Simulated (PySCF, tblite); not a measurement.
# C₄H₁₂BNO: geometry, infrared bands and NMR shifts

Aim: predict the infrared bands and NMR shifts of C₄H₁₂BNO (`C=CC[N@@H+](C)[BH2-]O`).

Programs: tblite 0.8.0 and PySCF 2.14.0, with density-fitted response routines of our own. Each step states its level of theory. These are calculated values for one molecule in the gas phase, unless marked as measured. Atoms are numbered from 0 throughout.

**1. The molecule as given**

19 atoms, charge 0, multiplicity 1; geometry from: force field or distance geometry start.

Bonds of the start (Å): C0–C1 1.34, C1–C2 1.47, C2–N3 1.44, N3–C4 1.44, N3–B5 1.53, B5–O6 1.46, C0–H7 1.09, C0–H8 1.08, C1–H9 1.09, C2–H10 1.12, C2–H11 1.13, N3–H12 1.06, C4–H13 1.13, C4–H14 1.12, C4–H15 1.10, B5–H16 1.20, B5–H17 1.19, O6–H18 1.00.

**2. Geometry optimisation with GFN2-xTB**

What the job is given:

```
{"job": {"kind": "relax", "xc": "GFN2-xTB", "basis": "xTB"}, "charge": 0, "multiplicity": 1}
C      2.816600    -0.708300    -0.211900
C      1.864100     0.224400    -0.308700
C      0.479700    -0.049900    -0.725000
N     -0.424300     0.335100     0.331300
C     -1.136300     1.551700     0.018500
B     -1.413500    -0.768400     0.709000
O     -1.674000    -1.701000    -0.386200
H      3.805700    -0.405100     0.117100
H      2.626900    -1.748200    -0.449200
H      2.131600     1.245600    -0.035400
H      0.335200    -1.119800    -1.037900
H      0.289800     0.623200    -1.614300
H      0.128400     0.548800     1.208400
H     -0.387700     2.353500    -0.246000
H     -1.649200     1.906600     0.945500
H     -1.832700     1.450800    -0.823500
H     -2.437900    -0.220100     0.998700
H     -1.009200    -1.318100     1.687600
H     -2.523000    -2.191300    -0.185400
```

Run with:

```
> OMP_NUM_THREADS=1 python probes_run.py task.json out
```

This one command runs all jobs of the session in turn.

The log of the run:

```text
step      E/eV     max force
  0    -622.40931    2.569
  1    -622.68452    1.459
  2    -622.77552    0.967
  3    -622.83847    0.639
  4    -622.87215    0.367
  5    -622.89386    0.342
  6    -622.90837    0.293
  7    -622.92067    0.263
  8    -622.92895    0.203
  9    -622.93404    0.167
 10    -622.93729    0.147
 11    -622.94026    0.150
 12    -622.94323    0.172
 13    -622.94592    0.126
 14    -622.94817    0.124
 15    -622.95022    0.132
 16    -622.95248    0.153
 17    -622.95518    0.156
 18    -622.95793    0.110
 19    -622.96017    0.098
 20    -622.96192    0.102
 21    -622.96363    0.117
 22    -622.96550    0.095
 23    -622.96716    0.092
 24    -622.96835    0.083
 25    -622.96928    0.075
 26    -622.97022    0.078
 27    -622.97122    0.078
 28    -622.97214    0.071
 29    -622.97298    0.065
 30    -622.97400    0.085
 31    -622.97563    0.136
 32    -622.97827    0.202
 33    -622.98200    0.239
 34    -622.98668    0.213
 35    -622.99298    0.202
 36    -623.00196    0.259
 37    -623.01175    0.342
 38    -623.00565    1.092
 39    -623.01170    1.103
 40    -623.02913    0.187
 41    -623.03544    0.187
 42    -623.03454    1.262
 43    -623.04858    0.207
 44    -623.05407    0.219
 45    -623.05782    1.044
 46    -623.06824    0.132
 47    -623.07176    0.149
 48    -623.07604    0.632
 49    -623.08138    0.155
 50    -623.08444    0.131
 51    -623.08985    0.099
 52    -623.09152    0.089
 53    -623.09404    0.089
 54    -623.09542    0.083
 55    -623.09645    0.063
 56    -623.09735    0.068
 57    -623.09856    0.091
 58    -623.10004    0.093
 59    -623.10129    0.071
 60    -623.10200    0.051
 61    -623.10238    0.061
 62    -623.10268    0.036
 63    -623.10297    0.066
 64    -623.10326    0.036
 65    -623.10350    0.028
 66    -623.10372    0.040
 67    -623.10397    0.050
 68    -623.10421    0.049
 69    -623.10443    0.037
 70    -623.10466    0.033
 71    -623.10495    0.037
 72    -623.10534    0.064
 73    -623.10584    0.095
 74    -623.10644    0.119
 75    -623.10715    0.121
 76    -623.10801    0.098
 77    -623.10905    0.073
 78    -623.11029    0.080
 79    -623.11166    0.104
 80    -623.11302    0.112
 81    -623.11429    0.108
 82    -623.11561    0.081
 83    -623.11685    0.085
 84    -623.11808    0.099
 85    -623.11921    0.091
 86    -623.12029    0.062
 87    -623.12085    0.052
 88    -623.12170    0.058
 89    -623.12234    0.064
 90    -623.12319    0.068
 91    -623.12414    0.076
 92    -623.12526    0.085
 93    -623.12639    0.087
 94    -623.12732    0.112
 95    -623.12802    0.131
 96    -623.12908    0.069
 97    -623.13068    0.075
 98    -623.13172    0.080
 99    -623.13282    0.085
100    -623.13361    0.065
101    -623.13442    0.051
102    -623.13531    0.070
103    -623.13627    0.074
104    -623.13708    0.059
105    -623.13761    0.062
106    -623.13828    0.067
107    -623.13880    0.065
108    -623.13957    0.061
109    -623.13989    0.074
110    -623.14039    0.050
111    -623.14108    0.049
112    -623.14141    0.051
113    -623.14183    0.047
114    -623.14220    0.045
115    -623.14258    0.047
116    -623.14300    0.052
117    -623.14341    0.045
118    -623.14379    0.044
119    -623.14422    0.048
120    -623.14477    0.063
121    -623.14540    0.064
122    -623.14603    0.057
123    -623.14671    0.068
124    -623.14764    0.075
125    -623.14886    0.082
126    -623.15011    0.092
127    -623.15086    0.059
128    -623.15146    0.060
129    -623.15193    0.054
130    -623.15270    0.062
131    -623.15316    0.055
132    -623.15369    0.059
133    -623.15418    0.051
134    -623.15452    0.042
135    -623.15481    0.037
136    -623.15506    0.048
137    -623.15528    0.053
138    -623.15551    0.045
139    -623.15573    0.045
140    -623.15600    0.032
141    -623.15615    0.032
142    -623.15640    0.038
143    -623.15663    0.036
144    -623.15687    0.031
145    -623.15712    0.039
146    -623.15737    0.046
147    -623.15763    0.038
148    -623.15788    0.035
149    -623.15818    0.027
150    -623.15839    0.025
151    -623.15850    0.021
152    -623.15861    0.021
153    -623.15875    0.026
154    -623.15889    0.030
155    -623.15907    0.039
156    -623.15927    0.036
157    -623.15946    0.030
158    -623.15957    0.025
159    -623.15972    0.027
160    -623.15988    0.032
161    -623.16012    0.034
162    -623.16040    0.042
163    -623.16063    0.069
164    -623.16088    0.038
165    -623.16110    0.034
166    -623.16138    0.036
167    -623.16154    0.040
168    -623.16168    0.033
169    -623.16177    0.026
170    -623.16190    0.023
171    -623.16204    0.023
172    -623.16218    0.022
173    -623.16232    0.028
174    -623.16247    0.031
175    -623.16267    0.033
176    -623.16287    0.030
177    -623.16303    0.023
178    -623.16311    0.022
179    -623.16318    0.025
180    -623.16325    0.023
181    -623.16335    0.025
182    -623.16348    0.028
183    -623.16362    0.026
184    -623.16376    0.025
185    -623.16386    0.029
186    -623.16396    0.025
187    -623.16408    0.029
188    -623.16421    0.032
189    -623.16436    0.036
190    -623.16448    0.040
191    -623.16460    0.057
192    -623.16473    0.038
193    -623.16492    0.020
194    -623.16503    0.025
195    -623.16519    0.032
196    -623.16534    0.036
197    -623.16553    0.035
198    -623.16570    0.028
199    -623.16582    0.043
200    -623.16581    0.077
201    -623.16603    0.025
202    -623.16611    0.022
203    -623.16621    0.017
204    -623.16628    0.019
205    -623.16634    0.028
206    -623.16637    0.022
207    -623.16639    0.017
208    -623.16641    0.012
209    -623.16642    0.012
210    -623.16644    0.011
211    -623.16645    0.008
```

Hardware: 1 thread of Arm Neoverse V1, shared host.

The steps of the relaxation: (not every step is listed)

```tsv
step	energy from step 0 (eV)	largest force (eV/Å)
0	0.0000	2.5692
1	-0.2752	1.4589
2	-0.3662	0.9669
3	-0.4292	0.6386
4	-0.4628	0.3667
5	-0.4846	0.3423
6	-0.4991	0.2926
7	-0.5114	0.2632
8	-0.5196	0.2033
27	-0.5619	0.0781
46	-0.6589	0.1323
65	-0.6942	0.0285
84	-0.7088	0.0988
103	-0.7270	0.0744
122	-0.7367	0.0573
141	-0.7468	0.0322
160	-0.7506	0.0321
179	-0.7539	0.0251
198	-0.7564	0.0282
206	-0.7571	0.0221
207	-0.7571	0.0174
208	-0.7571	0.0121
209	-0.7571	0.0124
210	-0.7571	0.0107
211	-0.7571	0.0081
```

Distances of close pairs at the start and the end, largest changes first:

```tsv
bond	before (Å)	after (Å)	change (Å)
N3–B5	1.529	1.758	+0.229
B5–O6	1.462	1.414	-0.048
O6–H18	1.001	0.955	-0.046
N3–H12	1.059	1.016	-0.042
C2–H11	1.131	1.093	-0.039
C4–H13	1.128	1.093	-0.036
C2–H10	1.124	1.091	-0.033
C4–H14	1.117	1.088	-0.029
```

The next job starts from the end point, and lists it.

**3. Infrared spectrum with GFN2-xTB**

What the job is given:

```
{"job": {"kind": "ir", "xc": "GFN2-xTB", "basis": "xTB"}, "charge": 0, "multiplicity": 1}
C      2.932073    -0.048562    -0.154778
C      1.783303     0.248709    -0.733820
C      0.525415    -0.540282    -0.519233
N     -0.369136     0.050163     0.483204
C     -0.772617     1.411289     0.155261
B     -1.762484    -1.000586     0.696505
O     -2.370219    -1.089823    -0.576753
H      3.822980     0.534651    -0.314751
H      3.031631    -0.901488     0.497349
H      1.713261     1.103496    -1.393316
H      0.764976    -1.548434    -0.178022
H     -0.053349    -0.624460    -1.442281
H      0.090762     0.042445     1.389407
H      0.076349     2.098635     0.133547
H     -1.491394     1.756028     0.896080
H     -1.254106     1.404564    -0.821660
H     -2.374912    -0.432560     1.556228
H     -1.253291    -2.024038     1.024090
H     -3.049046    -0.430497    -0.704520
```

The log of the run:

```text
mode    cm-1     km/mol
  1      32.7      1.23
  2      60.5      2.10
  3      78.9      1.23
  4     168.8      4.83
  5     234.7      1.59
  6     257.2     12.97
  7     299.4      5.14
  8     367.4      6.48
  9     400.6     54.46
 10     425.9     19.31
 11     467.3    189.04
 12     495.7     16.79
 13     682.8     27.70
 14     829.3     55.67
 15     893.7    156.05
 16     901.6      3.40
 17     912.3     40.82
 18     942.9     22.03
 19     970.6     46.02
 20     976.0     30.76
 21    1009.2     62.35
 22    1029.7     23.63
 23    1059.0      3.33
 24    1084.8    218.18
 25    1124.0     98.75
 26    1140.0      5.40
 27    1155.2     12.88
 28    1173.4      3.39
 29    1235.1    112.93
 30    1257.1     32.16
 31    1277.4      1.03
 32    1312.4      2.47
 33    1368.7     14.49
 34    1403.9      0.22
 35    1410.4      0.14
 36    1468.2      6.17
 37    1481.4      4.58
 38    1484.5     11.63
 39    1710.2      4.32
 40    2365.6    318.09
 41    2467.2    233.58
 42    2971.4     39.70
 43    2981.7      6.24
 44    3001.0     13.50
 45    3027.1     11.48
 46    3035.4     18.00
 47    3060.9     33.82
 48    3097.4     19.95
 49    3126.7     43.10
 50    3356.4      1.94
 51    3664.9      2.63
```

Hardware: 1 thread of Arm Neoverse V1, shared host.

Which atoms move in the most intense modes:

```tsv
cm⁻¹	km/mol	atoms
467	189.0	N3 30 %, B5 21 %
894	156.1	C2 14 %, H12 10 %, H16 10 %
1009	62.4	H12 25 %, B5 16 %, H16 14 %, O6 13 %
1085	218.2	H17 41 %, H16 35 %
1124	98.8	H18 55 %, H17 16 %, B5 12 %
1235	112.9	H16 37 %, H17 32 %, B5 12 %
2366	318.1	H16 92 %
2467	233.6	H17 93 %
```

**4. Shielding tensors: PBE0/pcSseg-1**

The job, as its differences from that of step 3:

```diff
@@ -1,2 +1,2 @@
-{"job": {"kind": "ir", "xc": "GFN2-xTB", "basis": "xTB"}, "charge": 0, "multiplicity": 1}
+{"job": {"kind": "nmr", "xc": "PBE0", "basis": "pcSseg-1"}, "charge": 0, "multiplicity": 1}
 C      2.932073    -0.048562    -0.154778
```

Method: GIAO PBE0/pcSseg-1 NMR shielding, non-relativistic, gas phase.

The log of the run:

```text
coarse grid: 15024 points
cycle   1  E = -313.8965996504  dE =  6.849e-01  |g| = 7.617e-01  |ddm| = 3.590e+00
cycle   2  E = -313.7683436002  dE =  1.283e-01  |g| = 1.139e+00  |ddm| = 2.203e+00
cycle   3  E = -314.0165265654  dE = -2.482e-01  |g| = 1.134e-01  |ddm| = 1.573e+00
cycle   4  E = -314.0191234494  dE = -2.597e-03  |g| = 3.334e-02  |ddm| = 1.144e-01
cycle   5  E = -314.0194013473  dE = -2.779e-04  |g| = 6.949e-03  |ddm| = 3.397e-02
cycle   6  E = -314.0194100498  dE = -8.703e-06  |g| = 3.678e-03  |ddm| = 8.707e-03
cycle   7  E = -314.0194130754  dE = -3.026e-06  |g| = 7.709e-04  |ddm| = 2.925e-03
final grid: 142704 points
cycle   8  E = -314.0693512338  dE = -5.822e-05  |g| = 8.698e-03  |ddm| = 3.422e-02
cycle   9  E = -314.0693492207  dE =  2.013e-06  |g| = 9.345e-03  |ddm| = 1.396e-02
cycle  10  E = -314.0693698526  dE = -2.063e-05  |g| = 1.248e-03  |ddm| = 7.706e-03
cycle  11  E = -314.0693701407  dE = -2.880e-07  |g| = 2.325e-04  |ddm| = 1.277e-03
cycle  12  E = -314.0693701503  dE = -9.581e-09  |g| = 6.317e-05  |ddm| = 2.211e-04
cycle  13  E = -314.0693701512  dE = -9.034e-10  |g| = 1.767e-05  |ddm| = 6.679e-05
converged SCF energy = -314.0693701512

GIAO shielding tensors (ppm)
atom      isotropic    diamagn.    paramagn.     s11        s22        s33       span
  0 C       56.068     254.140    -198.072    -60.171     69.729    158.645    218.817
  1 C       42.295     257.435    -215.139    -85.358     47.092    165.152    250.509
  2 C      132.996     248.441    -115.444    112.022    135.611    151.356     39.334
  3 N      184.479     323.676    -139.197    147.449    195.883    210.105     62.655
  4 C      153.479     249.080     -95.601    132.973    144.118    183.347     50.374
  5 B       98.170     187.058     -88.888     89.307     93.369    111.834     22.527
  6 O      301.638     385.933     -84.295    265.022    296.437    343.456     78.434
  7 H       25.946      28.575      -2.628     22.988     25.114     29.737      6.749
  8 H       25.937      31.592      -5.654     22.077     25.361     30.375      8.298
  9 H       25.215      31.873      -6.658     22.414     24.410     28.821      6.407
 10 H       28.366      33.043      -4.677     23.226     28.172     33.699     10.473
 11 H       27.930      31.810      -3.880     23.650     29.270     30.870      7.220
 12 H       30.198      36.220      -6.022     24.419     27.658     38.518     14.099
 13 H       29.169      31.427      -2.258     23.793     28.904     34.810     11.018
 14 H       29.229      30.680      -1.452     24.692     26.900     36.094     11.402
 15 H       29.443      31.966      -2.523     25.739     28.289     34.301      8.562
 16 H       28.433      31.707      -3.273     24.955     28.524     31.821      6.866
 17 H       28.502      31.350      -2.848     24.910     28.661     31.935      7.025
 18 H       30.839      31.028      -0.190     23.349     26.649     42.518     19.168
```

Wall time 25 s (1 thread of Arm Neoverse V1, shared host); peak memory 0.82 GiB.

Shifts follow as δ = σ(reference) − σ, with reference shieldings (ppm) from runs at the same level and on the same kind of geometry: 1H TMS 31.72, 13C TMS 186.9, 15N NH3 267.7, 17O H2O 336.1, 11B BF3·OEt2 100.1. The references are single molecules in the gas phase, so shifts against H2O, NH3, PH3, H3PO4 or CFCl3 are not on the usual liquid scales and can be off by tens of ppm. Atoms listed in one row are averaged.

```tsv
atoms	environment	σ (ppm)	δ (ppm)	δ scaled to CDCl3
C1	alkene CH	42.3	144.6	139.2
C0	terminal =CH2 carbon	56.1	130.9	125.8
C2	allylic sp3 CH2 bonded to N	133.0	53.9	50.7
C4	methyl carbon bonded to N	153.5	33.4	30.7
H9	hydrogen on an alkene CH	25.21	6.50	6.24
H8	hydrogen on a terminal =CH2 carbon	25.94	5.78	5.55
H7	hydrogen on a terminal =CH2 carbon	25.95	5.77	5.55
H11	hydrogen on an allylic sp3 CH2 bonded to N	27.93	3.79	3.68
H10	hydrogen on an allylic sp3 CH2 bonded to N	28.37	3.35	3.26
H16	hydrogen on a boron bonded to N, O	28.43	3.28	–
H17	hydrogen on a boron bonded to N, O	28.50	3.22	–
H13, H14, H15	hydrogen on a methyl carbon bonded to N	29.28	2.44	2.40
H12	hydrogen on a donor nitrogen of a Lewis adduct	30.20	1.52	–
H18	hydrogen on an oxygen bonded to B	30.84	0.88	–
N3	donor nitrogen of a Lewis adduct	184.5	83.2	–
B5	boron bonded to N, O, 2 H	98.2	1.9	–
O6	oxygen bonded to B, H	301.6	34.4	–
```

The scaled column applies a straight-line fit of computed shieldings to shifts measured in CDCl3 (root-mean-square error 0.16 ppm for H, 1.9 ppm for C).

The run also stored atomic charges by several schemes (e):

```tsv
atoms	Mulliken	IAO	Hirshfeld	ESP fit
C0	-0.14	-0.30	-0.09	-0.42
C1	-0.26	-0.15	-0.04	-0.17
C2	0.00	-0.16	-0.01	0.03
N3	-0.53	-0.18	-0.02	-0.09
C4	-0.12	-0.31	-0.05	-0.27
B5	0.29	-0.01	0.02	0.36
O6	-0.50	-0.62	-0.30	-0.71
```

Mayer bond orders: C0–C1 1.98, C1–C2 1.03, C2–N3 0.90, N3–C4 0.93, N3–B5 0.48, B5–O6 1.04.

**5. What came out**

| quantity | value |
| --- | --- |
| strongest single infrared mode (GFN2-xTB) | 2366 cm⁻¹, 318 km/mol |
| zero-point energy (GFN2-xTB) | 101.1 kcal/mol |
| 13C shifts against TMS (PBE0/pcSseg-1) | 144.6, 130.9, 53.9, 33.4 ppm |
| 1H shifts against TMS (PBE0/pcSseg-1, means over atoms taken as alike) | 6.50, 5.78, 5.77, 3.79, 3.35, 3.28, 3.22, 2.44, 1.52, 0.88 ppm |
| 15N shifts against NH3 (PBE0/pcSseg-1) | 83.2 ppm |
| 11B shifts against BF3·OEt2 (PBE0/pcSseg-1) | 1.9 ppm |
| 17O shifts against H2O (PBE0/pcSseg-1) | 34.4 ppm |

Over 211 steps the energy fell by 0.757 eV; of the close pairs, N3–B5 changed most, 1.529 to 1.758 Å. No mode is imaginary among the 51: a minimum at this level. The strongest single mode, at 2366 cm⁻¹, moves mainly H16. Unscaled tight-binding wavenumbers are off by several per cent, some by more. Its intensities can rank the bands wrongly. The most deshielded carbon is C1 (alkene CH), at 144.6 ppm: the olefinic region. The most deshielded hydrogen is H9 (hydrogen on an alkene CH), at 6.50 ppm: a vinylic proton, deshielded by the sp2 carbon and the C=C anisotropy. At PBE0/pcSseg-1: The largest span, 251 ppm, is at C1, where the paramagnetic term is -215 ppm.
